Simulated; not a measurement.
**ZrSeS: from a guess to a relaxed structure**

Aim: relax a trial structure of ZrSeS and see where it ends.

Computed with an electronic-structure code (DFT PBE, scalar-relativistic, plane waves, PAW, unless a step's input says otherwise).

### 1 Starting point

Symmetry: P6/mmm, No. 191, hexagonal system. Conventional cell: a = 5.734 Å, b = 5.734 Å, c = 5.047 Å, α = 90.00°, β = 90.00°, γ = 120.00°. Around Zr (site symmetry 6/mmm) lie 2 Zr at 2.52 Å. Se (site symmetry -6m2) is surrounded by 2 S at 2.52 Å. Around S (site symmetry -6m2) lie 2 Se at 2.52 Å.

Coordinates:

```cif
data_structure
_symmetry_space_group_name_H-M 'P6/mmm'
_symmetry_Int_Tables_number 191
_cell_length_a 5.7336
_cell_length_b 5.7336
_cell_length_c 5.0471
_cell_angle_alpha 90.000
_cell_angle_beta 90.000
_cell_angle_gamma 120.000
_cell_volume 143.69
loop_
_atom_site_label
_atom_site_type_symbol
_atom_site_symmetry_multiplicity
_atom_site_Wyckoff_symbol
_atom_site_fract_x
_atom_site_fract_y
_atom_site_fract_z
_atom_site_occupancy
Zr1 Zr 1 b 0.00000 0.00000 0.50000 1
Zr2 Zr 1 a 0.00000 0.00000 0.00000 1
Se1 Se 2 d 0.33333 0.66667 0.50000 1
S1 S 2 c 0.33333 0.66667 0.00000 1
```

Recipe of the guess: random cell by space group and Wyckoff sites (P6/mmm, No. 191). The dimensions are guesses.

### 2 A first look at the guess

File input.yaml:

```yaml
crystal:
  lattice:
    - [5.7336382, 0.0, 0.0]
    - [-2.8668191, 4.96547634, 0.0]
    - [0.0, 0.0, 5.04706373]
  atoms:
    - { symbol: Zr, position: [0.0, 0.0, 0.5] }
    - { symbol: Zr, position: [0.0, 0.0, 0.0] }
    - { symbol: Se, position: [0.33333333, 0.66666667, 0.5] }
    - { symbol: Se, position: [0.66666667, 0.33333333, 0.5] }
    - { symbol: S, position: [0.33333333, 0.66666667, 0.0] }
    - { symbol: S, position: [0.66666667, 0.33333333, 0.0] }
basis:
  ecutwfc: 420
kpoints:
  mp_grid: { grid: [6, 6, 4] }
hamiltonian:
  xc: pbe
scf:
  occupations: { method: gaussian, width: 0.1 }
  lower_state_search: "off"
output:
  forces: true
  stress: true
  eigenvalues: true
```

Run with:

```bash
$ dft run input.yaml --threads 1 --pin off --max-ram 2560MiB --backend cpu --events-out ev --progress --plain --runs-dir out
```

The log of the run, shortened:

```text
Warning: RAYON_NUM_THREADS=1 ignored (pool sized by the plan → 1); use --threads N
[...]
Pseudopotentials: kind: paw
Pseudopotential: Zr, paw, valence charge 12, recommended cutoff 420 eV (normal), Zr.paw
Pseudopotential: Se, paw, valence charge 16, recommended cutoff 420 eV (normal), Se.paw
Pseudopotential: S, paw, valence charge 6, recommended cutoff 420 eV (normal), S.paw
Functional definition: PBE
[...]
Crystal: 6 atoms, lattice volume = 143.691 Å³
Basis set: ecut = 420 eV, 2837 PW (Γ), exchange–correlation on 80×80×72 points (8 copies of the dense FFT grid, shifted against one another)
Bands: 41, of which v1, the nominal top of the filled ones, is band 34 counted from 1 (33 counted from 0)
Symmetry: 24 space group operations
[...]
SCF converged after 9 iterations
Free energy (F): -21108.693295 eV
[...]
E sigma→0 (E₀):  -21108.686765 eV
Entropy (-TS):   -0.013060 eV (-2.177 meV/atom)
Fermi energy:    8.830068 eV
[...]
--- Forces (eV/Å), atoms counted from 1 ---
  atom   1  Zr     0.00000000     0.00000000     0.00000000
  atom   2  Zr    -0.00000000     0.00000000     0.00000000
  atom   3  Se    -0.00000000    -0.00000000     0.00000000
  atom   4  Se    -0.00000000     0.00000000     0.00000000
  atom   5  S      0.00000000    -0.00000000     0.00000000
  atom   6  S     -0.00000000     0.00000000     0.00000000
[...]
--- Stress (GPa, compression-positive) ---
      -17.200645      -0.000000       0.000000
        0.000000     -17.200645       0.000000
        0.000000       0.000000      16.394726
  P = ⅓ Tr σ = -6.0022 GPa (-60.022 kbar)
--- Band table (eV; the first three rows and the last of 21) ---
[...]
```

It took 13 s on 1 thread of AMD EPYC (Zen 3), shared host; peak memory 0.46 GiB.

Read-out: pressure -6.0 GPa, largest force 0.00 eV/Å, gap on this mesh none (metal). A guess like this is first relaxed loosely on the coarse mesh.

### 3 Rough relaxation on the coarse mesh

input.yaml: that of step 2 with these lines changed.

```diff
@@ -25 +25,6 @@
   eigenvalues: true
+relax:
+  adjacent_minimum: "off"
+  f_tol: 0.04
+  max_steps: 70
+  cell: { stress_tol: 0.4 }
```

Run with:

```bash
$ dft run input.yaml --threads 1 --pin off --max-ram 2560MiB --backend cpu --events-out ev --progress --plain --runs-dir out
```

The log of the run:

```text
Warning: RAYON_NUM_THREADS=1 ignored (pool sized by the plan → 1); use --threads N
Engine: dft, x86_64-unknown-linux-gnu
[... 5 set-up lines as earlier in the session ...]
  parameter kappa = 0.804
  parameter beta = 0.06672455060314922
  exchange = pbe_x(kappa = kappa, mu = beta*pi^2/3)
  correlation = pbe_c(beta = beta)
Crystal: 6 atoms, lattice volume = 143.691 Å³
Basis set: ecut = 420 eV, 2837 PW (Γ), exchange–correlation on 80×80×72 points (8 copies of the dense FFT grid, shifted against one another)
Bands: 41, of which v1, the nominal top of the filled ones, is band 34 counted from 1 (33 counted from 0)
[... 1 set-up line as earlier in the session ...]
Space group: P6/mmm (ITA 191), of the structure as read, at distance tolerance 5.2e-5 Å
k-points: 21 of 144
Non-local potential: Zr, projectors of the file, l = 0: 3, l = 1: 2, l = 2: 2, l = 3: 2
Non-local potential: Se, projectors of the file, l = 0: 2, l = 1: 2, l = 2: 3, l = 3: 1
Non-local potential: S, projectors of the file, l = 0: 2, l = 1: 2, l = 2: 2
PAW form: soft (Blöchl's): semilocal exchange-correlation on the pseudo side does not see the compensation charge
PAW one-centre angular grid: Zr, 590 points (default); XC on 64 Gauss nodes
PAW one-centre angular grid: Se, 590 points (default); XC on 64 Gauss nodes
PAW one-centre angular grid: S, 110 points (default); XC on 64 Gauss nodes
Initial density: superposition of atomic densities (neutral atoms: chi_scale 0, normalization atom), corrected by the library's trained network
Initial wavefunctions: pseudopotential atomic-orbital guess
Functional: x = pbe(κ = 0.804, μ = 0.2195149727645171), c = pbe(β = 0.06672455060314922)
SCF iter   1: F=—  HF=-21108.759157 eV  |F-HF|=—  |Δ(HF+E_count)|=         —  Δρ=8.50e-3  dr2=2.94e-1  ethr=1.77e-3  ⟨swp⟩=5.1  Hψ=3075  notcnv=0
preconditioner: auto → Kerker (q_TF=auto, 2.408 Å⁻¹)  [metal: Δε(μ)=0.033 eV  Ē_g=6.906 eV  σ=0.100 eV  W_gap=0.18  n_scr=26 (ndim 8)  ℏωp=17.5 eV  f_vac=0.000  D(μ)=2.38/eV (n_scr^D=8)]
SCF iter   2: F=—  HF=-21108.712641 eV  |F-HF|=—  |Δ(HF+E_count)|=   4.65e-2  Δρ=4.89e-3  dr2=7.89e-2  ethr=4.32e-4  ⟨swp⟩=1.0  Hψ=1030  notcnv=0  defer=3
SCF iter   3: F=—  HF=-21108.694370 eV  |F-HF|=—  |Δ(HF+E_count)|=   1.83e-2  Δρ=1.13e-3  dr2=3.68e-3  ethr=1.16e-4  ⟨swp⟩=2.1  Hψ=1195  notcnv=0  defer=3
SCF iter   4: F=—  HF=-21108.693268 eV  |F-HF|=—  |Δ(HF+E_count)|=   1.10e-3  Δρ=6.13e-4  dr2=8.09e-4  ethr=5.40e-6  ⟨swp⟩=2.0  Hψ=1491  notcnv=0  defer=3
SCF iter   5: F=—  HF=-21108.693150 eV  |F-HF|=—  |Δ(HF+E_count)|=   1.18e-4  Δρ=2.81e-4  dr2=1.54e-4  ethr=1.19e-6  ⟨swp⟩=2.0  Hψ=1468  notcnv=0  defer=3
SCF iter   6: F=—  HF=-21108.693185 eV  |F-HF|=—  |Δ(HF+E_count)|=   3.46e-5  Δρ=9.78e-5  dr2=2.37e-5  ethr=2.26e-7  ⟨swp⟩=2.0  Hψ=1045  notcnv=0  defer=3
SCF iter   7: F=—  HF=-21108.693295 eV  |F-HF|=—  |Δ(HF+E_count)|=   1.10e-4  Δρ=3.08e-5  dr2=2.21e-6  ethr=3.49e-8  ⟨swp⟩=2.3  Hψ=1259  notcnv=0  defer=17
SCF iter   8: F=—  HF=-21108.693295 eV  |F-HF|=—  |Δ(HF+E_count)|=   4.20e-7  Δρ=1.17e-5  dr2=1.87e-7  ethr=3.25e-9  ⟨swp⟩=2.0  Hψ=1077  notcnv=0  defer=17
SCF iter   9: F=-21108.693295 eV  HF=-21108.693295 eV  |F-HF|=2.00e-10  |Δ(HF+E_count)|=   1.16e-7  Δρ=2.33e-6  dr2=9.44e-9  ethr=1.47e-10  ⟨swp⟩=8.7  Hψ=3436  notcnv=0
SCF 1 converged in 9 iterations: F = -21108.693295 eV  dr2 = 9.44e-9
relax step   1: F+E_penalty+E_count = -21108.69329512 eV  Δ(F+E_penalty+E_count) = +0.000e0 eV  max|allowed force component| = 2.814e-17 eV/Å  Δτ_max = 0.0000 Å  P = -6.002 GPa  Ω = 143.691 Å³  (9 SCF iters, dr2 threshold 1.00e-7 eV, accepted)
Crystal: 6 atoms, lattice volume = 133.732 Å³
Basis set: ecut = 420 eV, 2651 PW (Γ), exchange–correlation on 80×80×72 points (8 copies of the dense FFT grid, shifted against one another)
Initial density: handed on by an earlier stage of this run
Initial wavefunctions: those handed on with the density
iter 1 solved again at ethr=8.01e-4 eV; its pass at ethr=3.10e-3 eV (dr2=5.45e-1 eV) is discarded
SCF iter   1: F=—  HF=-21110.460056 eV  |F-HF|=—  |Δ(HF+E_count)|=         —  Δρ=1.18e-2  dr2=5.48e-1  ethr=8.01e-4  ⟨swp⟩=1.0  Hψ=5027  notcnv=0
preconditioner: auto → Kerker (q_TF=auto, 2.437 Å⁻¹)  [metal: Δε(μ)=0.057 eV  Ē_g=6.957 eV  σ=0.100 eV  W_gap=0.31  n_scr=28 (ndim 8)  ℏωp=18.2 eV  f_vac=0.000  D(μ)=1.86/eV (n_scr^D=8)]
SCF iter   2: F=—  HF=-21110.371883 eV  |F-HF|=—  |Δ(HF+E_count)|=   8.82e-2  Δρ=5.03e-3  dr2=7.75e-2  ethr=8.01e-4  ⟨swp⟩=2.1  Hψ=1138  notcnv=0
SCF iter   3: F=—  HF=-21110.353889 eV  |F-HF|=—  |Δ(HF+E_count)|=   1.80e-2  Δρ=2.07e-3  dr2=1.05e-2  ethr=1.14e-4  ⟨swp⟩=2.0  Hψ=1349  notcnv=0  defer=3
SCF iter   4: F=—  HF=-21110.351492 eV  |F-HF|=—  |Δ(HF+E_count)|=   2.40e-3  Δρ=8.23e-4  dr2=1.19e-3  ethr=1.54e-5  ⟨swp⟩=2.0  Hψ=1511  notcnv=0  defer=4
SCF iter   5: F=—  HF=-21110.351306 eV  |F-HF|=—  |Δ(HF+E_count)|=   1.86e-4  Δρ=3.09e-4  dr2=1.27e-4  ethr=1.75e-6  ⟨swp⟩=2.0  Hψ=1471  notcnv=0  defer=4
SCF iter   6: F=—  HF=-21110.351425 eV  |F-HF|=—  |Δ(HF+E_count)|=   1.19e-4  Δρ=1.06e-4  dr2=2.28e-5  ethr=1.86e-7  ⟨swp⟩=2.1  Hψ=1085  notcnv=0  defer=4
SCF iter   7: F=—  HF=-21110.351432 eV  |F-HF|=—  |Δ(HF+E_count)|=   6.79e-6  Δρ=3.04e-5  dr2=1.77e-6  ethr=3.36e-8  ⟨swp⟩=2.0  Hψ=1105  notcnv=0  defer=4
SCF iter   8: F=-21110.351432 eV  HF=-21110.351432 eV  |F-HF|=1.14e-8  |Δ(HF+E_count)|=   3.12e-7  Δρ=9.54e-6  dr2=1.50e-7  ethr=8.82e-10  ⟨swp⟩=8.5  Hψ=3889  notcnv=0
SCF 2 converged in 8 iterations: F = -21110.351432 eV  dr2 = 1.50e-7
relax step   2: F+E_penalty+E_count = -21110.35143193 eV  Δ(F+E_penalty+E_count) = -1.658e0 eV  max|allowed force component| = 1.114e-16 eV/Å  Δτ_max = 0.0000 Å  P = -6.792 GPa  Ω = 133.732 Å³  energy of the carried Pulay correction = +6.482e-4 eV  (8 SCF iters, dr2 threshold 6.00e-7 eV, accepted)
Crystal: 6 atoms, lattice volume = 121.896 Å³
Basis set: ecut = 420 eV, 2411 PW (Γ), exchange–correlation on 80×80×72 points (8 copies of the dense FFT grid, shifted against one another)
iter 1 solved again at ethr=9.30e-4 eV; its pass at ethr=3.10e-3 eV (dr2=6.33e-1 eV) is discarded
SCF iter   1: F=—  HF=-21111.487590 eV  |F-HF|=—  |Δ(HF+E_count)|=         —  Δρ=1.33e-2  dr2=6.34e-1  ethr=9.30e-4  ⟨swp⟩=1.0  Hψ=5198  notcnv=0
preconditioner: auto → Kerker (q_TF=auto, 2.475 Å⁻¹)  [metal: Δε(μ)=0.077 eV  Ē_g=7.370 eV  σ=0.100 eV  W_gap=0.37  n_scr=28 (ndim 8)  ℏωp=19.0 eV  f_vac=0.000  D(μ)=3.64/eV (n_scr^D=20)]
SCF iter   2: F=—  HF=-21111.383205 eV  |F-HF|=—  |Δ(HF+E_count)|=   1.04e-1  Δρ=6.13e-3  dr2=8.90e-2  ethr=9.30e-4  ⟨swp⟩=2.3  Hψ=1116  notcnv=0
SCF iter   3: F=—  HF=-21111.361029 eV  |F-HF|=—  |Δ(HF+E_count)|=   2.22e-2  Δρ=2.61e-3  dr2=1.30e-2  ethr=1.31e-4  ⟨swp⟩=1.4  Hψ=1014  notcnv=0  defer=1
SCF iter   4: F=—  HF=-21111.358119 eV  |F-HF|=—  |Δ(HF+E_count)|=   2.91e-3  Δρ=7.47e-4  dr2=9.12e-4  ethr=1.91e-5  ⟨swp⟩=2.0  Hψ=1509  notcnv=0  defer=1
SCF iter   5: F=—  HF=-21111.357413 eV  |F-HF|=—  |Δ(HF+E_count)|=   7.06e-4  Δρ=4.17e-4  dr2=1.83e-4  ethr=1.34e-6  ⟨swp⟩=2.0  Hψ=1527  notcnv=0  defer=1
SCF iter   6: F=—  HF=-21111.357533 eV  |F-HF|=—  |Δ(HF+E_count)|=   1.20e-4  Δρ=1.24e-4  dr2=2.18e-5  ethr=2.69e-7  ⟨swp⟩=2.1  Hψ=1302  notcnv=0  defer=1
SCF iter   7: F=—  HF=-21111.357541 eV  |F-HF|=—  |Δ(HF+E_count)|=   7.59e-6  Δρ=3.32e-5  dr2=1.47e-6  ethr=3.21e-8  ⟨swp⟩=2.0  Hψ=1374  notcnv=0  defer=1
SCF iter   8: F=-21111.357541 eV  HF=-21111.357541 eV  |F-HF|=6.77e-8  |Δ(HF+E_count)|=   4.57e-7  Δρ=1.08e-5  dr2=2.08e-7  ethr=8.82e-10  ⟨swp⟩=9.0  Hψ=3945  notcnv=0
SCF 3 converged in 8 iterations: F = -21111.357541 eV  dr2 = 2.08e-7
relax step   3: F+E_penalty+E_count = -21111.35754089 eV  Δ(F+E_penalty+E_count) = -1.006e0 eV  max|allowed force component| = 7.440e-17 eV/Å  Δτ_max = 0.0000 Å  P = -2.816 GPa  Ω = 121.896 Å³  energy of the carried Pulay correction = +1.520e-3 eV  (8 SCF iters, dr2 threshold 6.00e-7 eV, accepted)
Crystal: 6 atoms, lattice volume = 117.582 Å³
Basis set: ecut = 420 eV, 2305 PW (Γ), exchange–correlation on 80×80×72 points (8 copies of the dense FFT grid, shifted against one another)
iter 1 solved again at ethr=2.53e-4 eV; its pass at ethr=3.10e-3 eV (dr2=1.72e-1 eV) is discarded
SCF iter   1: F=—  HF=-21111.693652 eV  |F-HF|=—  |Δ(HF+E_count)|=         —  Δρ=1.07e-2  dr2=1.75e-1  ethr=2.53e-4  ⟨swp⟩=1.9  Hψ=5057  notcnv=0
preconditioner: auto → Kerker (q_TF=auto, 2.490 Å⁻¹)  [metal: Δε(μ)=0.043 eV  Ē_g=7.606 eV  σ=0.100 eV  W_gap=0.24  n_scr=22 (ndim 8)  ℏωp=19.4 eV  f_vac=0.000  D(μ)=6.04/eV (n_scr^D=58)]
SCF iter   2: F=—  HF=-21111.651765 eV  |F-HF|=—  |Δ(HF+E_count)|=   4.19e-2  Δρ=6.45e-3  dr2=6.39e-2  ethr=2.53e-4  ⟨swp⟩=1.1  Hψ=863  notcnv=0
SCF iter   3: F=—  HF=-21111.628366 eV  |F-HF|=—  |Δ(HF+E_count)|=   2.34e-2  Δρ=1.18e-3  dr2=2.25e-3  ethr=9.40e-5  ⟨swp⟩=2.0  Hψ=1567  notcnv=0
SCF iter   4: F=—  HF=-21111.628081 eV  |F-HF|=—  |Δ(HF+E_count)|=   2.85e-4  Δρ=4.77e-4  dr2=1.59e-4  ethr=3.31e-6  ⟨swp⟩=2.1  Hψ=1444  notcnv=0  defer=1
SCF iter   5: F=—  HF=-21111.628142 eV  |F-HF|=—  |Δ(HF+E_count)|=   6.10e-5  Δρ=1.04e-4  dr2=1.37e-5  ethr=2.34e-7  ⟨swp⟩=2.1  Hψ=1531  notcnv=0  defer=1
SCF iter   6: F=—  HF=-21111.628143 eV  |F-HF|=—  |Δ(HF+E_count)|=   5.13e-7  Δρ=3.73e-5  dr2=1.90e-6  ethr=2.02e-8  ⟨swp⟩=2.0  Hψ=1526  notcnv=0  defer=1
SCF iter   7: F=-21111.628142 eV  HF=-21111.628142 eV  |F-HF|=7.32e-8  |Δ(HF+E_count)|=   4.04e-7  Δρ=1.43e-5  dr2=2.28e-7  ethr=8.82e-10  ⟨swp⟩=8.5  Hψ=4124  notcnv=0
SCF 4 converged in 7 iterations: F = -21111.628142 eV  dr2 = 2.28e-7
relax step   4: F+E_penalty+E_count = -21111.62814222 eV  Δ(F+E_penalty+E_count) = -2.706e-1 eV  max|allowed force component| = 2.621e-17 eV/Å  Δτ_max = 0.0000 Å  P = -0.123 GPa  Ω = 117.582 Å³  energy of the carried Pulay correction = +1.808e-3 eV  (7 SCF iters, dr2 threshold 6.00e-7 eV, accepted)
Basis set: ecut = 420 eV, 2305 PW (Γ), exchange–correlation on 72×72×80 points (8 copies of the dense FFT grid, shifted against one another)
Initial wavefunctions: pseudopotential atomic-orbital guess (no wavefunctions were taken with the density)
iter 1 solved again at ethr=1.24e-8 eV; its pass at ethr=3.10e-3 eV (dr2=8.46e-6 eV) is discarded
SCF iter   1: F=—  HF=-21111.626358 eV  |F-HF|=—  |Δ(HF+E_count)|=         —  Δρ=4.60e-4  dr2=6.63e-6  ethr=1.24e-8  ⟨swp⟩=3.1  Hψ=5725  notcnv=0
preconditioner: auto → Kerker (q_TF=auto, 2.490 Å⁻¹)  [metal: Δε(μ)=0.034 eV  Ē_g=7.578 eV  σ=0.100 eV  W_gap=0.19  n_scr=22 (ndim 8)  ℏωp=19.4 eV  f_vac=0.000  D(μ)=5.51/eV (n_scr^D=52)]
SCF iter   2: F=—  HF=-21111.627110 eV  |F-HF|=—  |Δ(HF+E_count)|=   7.52e-4  Δρ=2.34e-4  dr2=1.86e-6  ethr=9.75e-9  ⟨swp⟩=2.0  Hψ=1360  notcnv=0
SCF iter   3: F=—  HF=-21111.627352 eV  |F-HF|=—  |Δ(HF+E_count)|=   2.42e-4  Δρ=2.93e-5  dr2=8.86e-8  ethr=2.74e-9  ⟨swp⟩=2.1  Hψ=1016  notcnv=0
SCF iter   4: F=—  HF=-21111.627355 eV  |F-HF|=—  |Δ(HF+E_count)|=   3.52e-6  Δρ=3.17e-6  dr2=8.33e-9  ethr=1.30e-10  ⟨swp⟩=2.0  Hψ=1532  notcnv=0
SCF iter   5: F=-21111.627355 eV  HF=-21111.627355 eV  |F-HF|=1.17e-9  |Δ(HF+E_count)|=   4.02e-9  Δρ=1.09e-6  dr2=1.50e-9  ethr=5.65e-12  ⟨swp⟩=4.5  Hψ=2804  notcnv=0
SCF 5 converged in 5 iterations: F = -21111.627355 eV  dr2 = 1.50e-9
relax step   5: F+E_penalty+E_count = -21111.62735547 eV  Δ(F+E_penalty+E_count) = +7.868e-4 eV  max|allowed force component| = 3.315e-17 eV/Å  Δτ_max = 0.0000 Å  P = -0.122 GPa  Ω = 117.582 Å³  stress off target by 2.13e-1 GPa  SCF on the basis re-selected at this cell (its energy is not comparable with the rows above)  (5 SCF iters)
basis re-selected at this cell: Δ(F+E_penalty+E_count) = +7.868e-4 eV, ΔP = +0.001 GPa vs the last step (what re-selecting the basis moved, of the pressure what is left beyond the Pulay correction that the steps carried, after the strain that the cell walked since its last selection, with what the two solves' SCF thresholds leave and, on support functions, any second-order correction that the steps lacked; it is no measure of the basis error at this ecutwfc). The dense FFT grid was sized anew with the basis: this SCF ran on 36×36×40 points, the steps before it on 40×40×36, so part of this shift can come from that change (see relax.cell in the input reference). This SCF's stress stands 2.13e-1 GPa from its target on what of the cell is left free (relax.cell.stress_tol is 4.00e-1 GPa) and its largest allowed force component is 3.32e-17 eV/Å (relax.f_tol is 4.00e-2 eV/Å): within both
SCF converged after 5 iterations
Free energy (F): -21111.627355 eV
Harris-Foulkes:  -21111.627355 eV  (|F-HF|=1.17e-9)
Internal energy: -21111.599820 eV  (E = F + TS)
E sigma→0 (E₀):  -21111.613588 eV
Entropy (-TS):   -0.027535 eV (-4.589 meV/atom)
Fermi energy:    11.997311 eV
--- Per-component energies (eV) ---
  E_band       = -848.818365
  E_kinetic    = 1115.666348
  E_local      = -6362.747850  (includes V_loc(G=0)·N_el)
  E_nonlocal   = -968.964809
  E_hartree    = 2928.487659
  E_xc         = -726.031472
  E_vxc        = -753.624273  (∫ρ·V_xc dr)
  E_paw        = -10933.015909  (= ΣΔE_a)
  E_vpaw       = 263.877794  (= ΣTr[D̂ρ^β])
  E_aug_tail   = -0.001117  (compensation charges beyond the density's cutoff)
  E_ewald      = -6164.992670
  E_smearing   = -0.027535  (= −TS)
  E_closure    = 0.000000  (closes the sum)
  Σ components = -21111.627355   (vs F -21111.627355, Δ=0.00e0)
--- Forces (eV/Å), atoms counted from 1 ---
  atom   1  Zr     0.00000000    -0.00000000     0.00000000
  atom   2  Zr     0.00000000    -0.00000000     0.00000000
  atom   3  Se     0.00000000     0.00000000     0.00000000
  atom   4  Se     0.00000000    -0.00000000     0.00000000
  atom   5  S      0.00000000     0.00000000     0.00000000
  atom   6  S      0.00000000     0.00000000     0.00000000
  max |Σ_I F_I| component: 7.86e-17 eV/Å
--- Stress (GPa, compression-positive) ---
       -0.076655       0.000000       0.000000
       -0.000000      -0.076655       0.000000
        0.000000       0.000000      -0.213099
  P = ⅓ Tr σ = -0.1221 GPa (-1.221 kbar)
--- Band table (eV; the first three rows and the last of 21) ---
  k-point 0: bands = ["-37.0781", "-36.6674", "-36.4272", "-36.4223", "-36.3895", "-36.3895", "-36.3858", "-36.3858", "-36.2795", "-36.2795", "-36.2722", "-36.2722", "-15.9153", "-15.1141", "-15.1141", "-14.7622", "-14.7622", "-14.0451", "-3.5427", "-1.0722", "-0.6445", "1.6806", "5.2629", "5.8543", "5.8543", "7.7663", "7.8105", "7.8105", "9.7911", "9.7911", "9.9195", "10.8728", "10.8728", "11.8575", "11.8575", "13.8102", "14.8028", "15.4749", "15.7835", "15.7835", "16.3730"]
  k-point 1: bands = ["-37.0568", "-36.6906", "-36.4274", "-36.4223", "-36.3895", "-36.3895", "-36.3858", "-36.3858", "-36.2795", "-36.2795", "-36.2722", "-36.2722", "-15.6711", "-15.0929", "-15.0929", "-14.7851", "-14.7851", "-14.3391", "-3.3268", "-1.5557", "-0.4144", "1.1789", "6.0580", "6.0580", "6.2949", "7.4445", "7.4445", "8.7752", "9.9404", "9.9404", "10.5270", "10.7418", "10.7418", "12.2294", "12.2294", "12.2719", "13.9028", "15.0213", "15.2693", "15.2693", "15.8785"]
  k-point 2: bands = ["-37.0324", "-36.7170", "-36.4276", "-36.4223", "-36.3895", "-36.3895", "-36.3858", "-36.3858", "-36.2795", "-36.2795", "-36.2722", "-36.2722", "-15.1630", "-15.0680", "-15.0680", "-14.8962", "-14.8116", "-14.8116", "-2.9457", "-2.1649", "0.1012", "0.4329", "6.4641", "6.4641", "6.8898", "6.8898", "8.6770", "8.6971", "10.2754", "10.2754", "10.3888", "10.3888", "10.8834", "11.3917", "13.3815", "13.3815", "13.5453", "13.5453", "13.5577", "13.5648", "15.5725"]
  k-point 20: bands = ["-37.0321", "-36.7165", "-36.4266", "-36.4266", "-36.3898", "-36.3877", "-36.3877", "-36.3855", "-36.2808", "-36.2757", "-36.2757", "-36.2679", "-15.1619", "-15.0794", "-15.0794", "-14.8948", "-14.8290", "-14.8290", "-1.6084", "-1.6084", "-0.9997", "-0.9997", "5.7682", "6.2623", "9.0928", "9.0928", "9.1285", "9.1285", "9.5027", "9.5027", "9.6846", "9.6846", "12.2917", "12.9311", "13.0284", "13.0616", "13.5178", "13.5178", "13.6738", "13.6738", "14.2296"]
--- Relaxed structure (4 steps of the walk, 4 accepted, 1 SCFs on fresh bases) ---
  F+E_penalty+E_count = -21111.62735547 eV   max|allowed force component| = 3.315e-17 eV/Å   (the final SCF, on the basis selected at the relaxed cell)
  cell:  # Å, volume = 117.5816 Å³
    - [4.981699446777381, -1.4055172544476733e-33, 0.0]
    - [-2.4908497233886906, 4.314278274928096, 0.0]
    - [0.0, 0.0, 5.470836200104903]
  atoms:
    - { symbol: Zr, position: [1.182308916791208e-35, 4.417340985729876e-35, 0.49999999999999994] }
    - { symbol: Zr, position: [4.518104281398246e-35, -1.0774002404219226e-36, 0.0] }
    - { symbol: Se, position: [0.33333333333333337, 0.6666666666666667, 0.49999999999999994] }
    - { symbol: Se, position: [0.6666666666666667, 0.33333333333333337, 0.49999999999999994] }
    - { symbol: S, position: [0.33333333333333337, 0.6666666666666667, 0.0] }
    - { symbol: S, position: [0.6666666666666667, 0.33333333333333337, 0.0] }
```

It took 73 s on 1 thread of AMD EPYC (Zen 3), shared host; peak memory 0.49 GiB.

Relaxation path:

```csv
step,energy from step 1 (eV/cell),largest force component (eV/Å),pressure (GPa),volume (Å³)
1,0.0000,0.0000,-6.00,143.69
2,-1.6581,0.0000,-6.79,133.73
3,-2.6642,0.0000,-2.82,121.90
4,-2.9348,0.0000,-0.12,117.58
5,-2.9341,0.0000,-0.12,117.58
```

Step 1 is the start. Step 5 repeats the geometry before it on a plane-wave basis chosen anew for that cell, so its energy need not be comparable with the rows above.

|  | before | after | change |
| --- | --- | --- | --- |
| a (Å) | 5.734 | 4.982 | -13.1 % |
| b (Å) | 5.734 | 4.982 | -13.1 % |
| c (Å) | 5.047 | 5.471 | +8.4 % |
| volume (Å³/atom) | 23.95 | 19.60 | -18.2 % |
| shortest distance (Å) | 2.524 | 2.735 | +8.4 % |
| space group (0.01 Å) | P6/mmm | P6/mmm | same |

The run keeps the 24 symmetry operations of the start, so it could not have lowered the symmetry.

[end of part 1 of 3]
